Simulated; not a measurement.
# AgHS: ladder of basis sets in Python

How does the energy of AgHS converge with the basis? The task is a ladder of basis sets, for AgHS. SMILES: [SH][Ag].

All numbers are computed with an electronic-structure code, driven from Python. The levels of theory stand in the script.

## Step 1: The system

Bond lengths: S1–Ag2 2.462 Å, S1–H3 1.500 Å. Angles: Ag2–S1–H3 125.8°.

Input file aghs.xyz:

```xyz
3

S    -0.38360   -0.49790   -0.27240
Ag    1.73060   -0.13550    0.93520
H    -1.35790    0.56850   -0.67600
```

## Step 2: The code

basis.py reads:

```python
"""How the energy of AgHS converges with the basis."""

import dft as az

system = az.Crystal.molecule_from_extxyz("aghs.xyz")

setup = system.calculation().functional("hf").accuracy("medium")

energies = {}
for basis in ["def2-SVP", "def2-SVPD", "def2-TZVP", "def2-TZVPP"]:
    r = setup.basis(gaussian=basis).run(threads=1, pin="off").report
    size = r["n_frozen"] + r["n_occupied"][0] + r["n_virtual"][0]
    energies[basis] = (r["reference_energy_ev"] / 27.211386246, r["free_energy_ev"] / 27.211386246)
    print(f"{basis:14s} {size:4d} orbitals  reference {energies[basis][0]:14.6f} Ha  total {energies[basis][1]:14.6f} Ha")

last = energies["def2-TZVPP"][1]
for basis, (_, total) in energies.items():
    print(f"{basis:14s} lies {27.211386 * (total - last):9.4f} eV above def2-TZVPP")
```

## Step 3: The calls as engine input

The engine receives this input (first run):

```yaml
crystal:
  periodic: [false, false, false]
  atoms:
    - { symbol: S, position_ang: [-0.3836, -0.4979, -0.2724] }
    - { symbol: Ag, position_ang: [1.7306, -0.1355, 0.9352] }
    - { symbol: H, position_ang: [-1.3579, 0.5685, -0.676] }
accuracy: medium
basis:
  gaussian:
    orbitals: def2-SVP
hamiltonian:
  xc: hf
```

## Step 4: Running it

The run is started by

```
$ python basis.py
```

What it wrote:

```text
def2-SVP         54 orbitals  reference    -544.068586 Ha  total    -544.068586 Ha
def2-SVPD        69 orbitals  reference    -544.078518 Ha  total    -544.078518 Ha
def2-TZVP        83 orbitals  reference    -544.239122 Ha  total    -544.239122 Ha
def2-TZVPP      112 orbitals  reference    -544.240728 Ha  total    -544.240728 Ha
def2-SVP       lies    4.6842 eV above def2-TZVPP
def2-SVPD      lies    4.4140 eV above def2-TZVPP
def2-TZVP      lies    0.0437 eV above def2-TZVPP
def2-TZVPP     lies    0.0000 eV above def2-TZVPP
```

Run time: 2.6 s. Hardware: 1 thread of Arm Neoverse V2, shared host; peak memory 0.24 GiB.

## Step 5: Inputs of later runs

The engine's inputs for the other runs:

Run 2, against run 1:

```diff
@@ -10 +10 @@
-    orbitals: def2-SVP
+    orbitals: def2-SVPD
```

Run 3, against run 1:

```diff
@@ -10 +10 @@
-    orbitals: def2-SVP
+    orbitals: def2-TZVP
```

Run 4, against run 1:

```diff
@@ -10 +10 @@
-    orbitals: def2-SVP
+    orbitals: def2-TZVPP
```

## Step 6: Run by run

One row for each of the 4 runs:

```csv
run,basis,energy (eV),SCF cycles,CPU time (s)
1,def2-SVP,-14804.8604,15,0.32
2,def2-SVPD,-14805.1307,15,0.5
3,def2-TZVP,-14809.5010,14,0.5
4,def2-TZVPP,-14809.5447,14,0.9
```

## Step 7: Results

| quantity | value |
| --- | --- |
| runs compared | 4 |
| change of the total from set to set | -0.270, -4.370, -0.044 eV |

What this shows: Against def2-SVP: def2-SVPD -9.9 mHa, def2-TZVP -170.5 mHa and def2-TZVPP -172.1 mHa. Caveats:
- The geometry is a force-field or estimated start, not a minimum of this method, and the last set is no limit. Much of the fall in a total is atomic energy, which cancels in bond and reaction energies.
- def2 sets replace the cores of elements past krypton by effective core potentials.
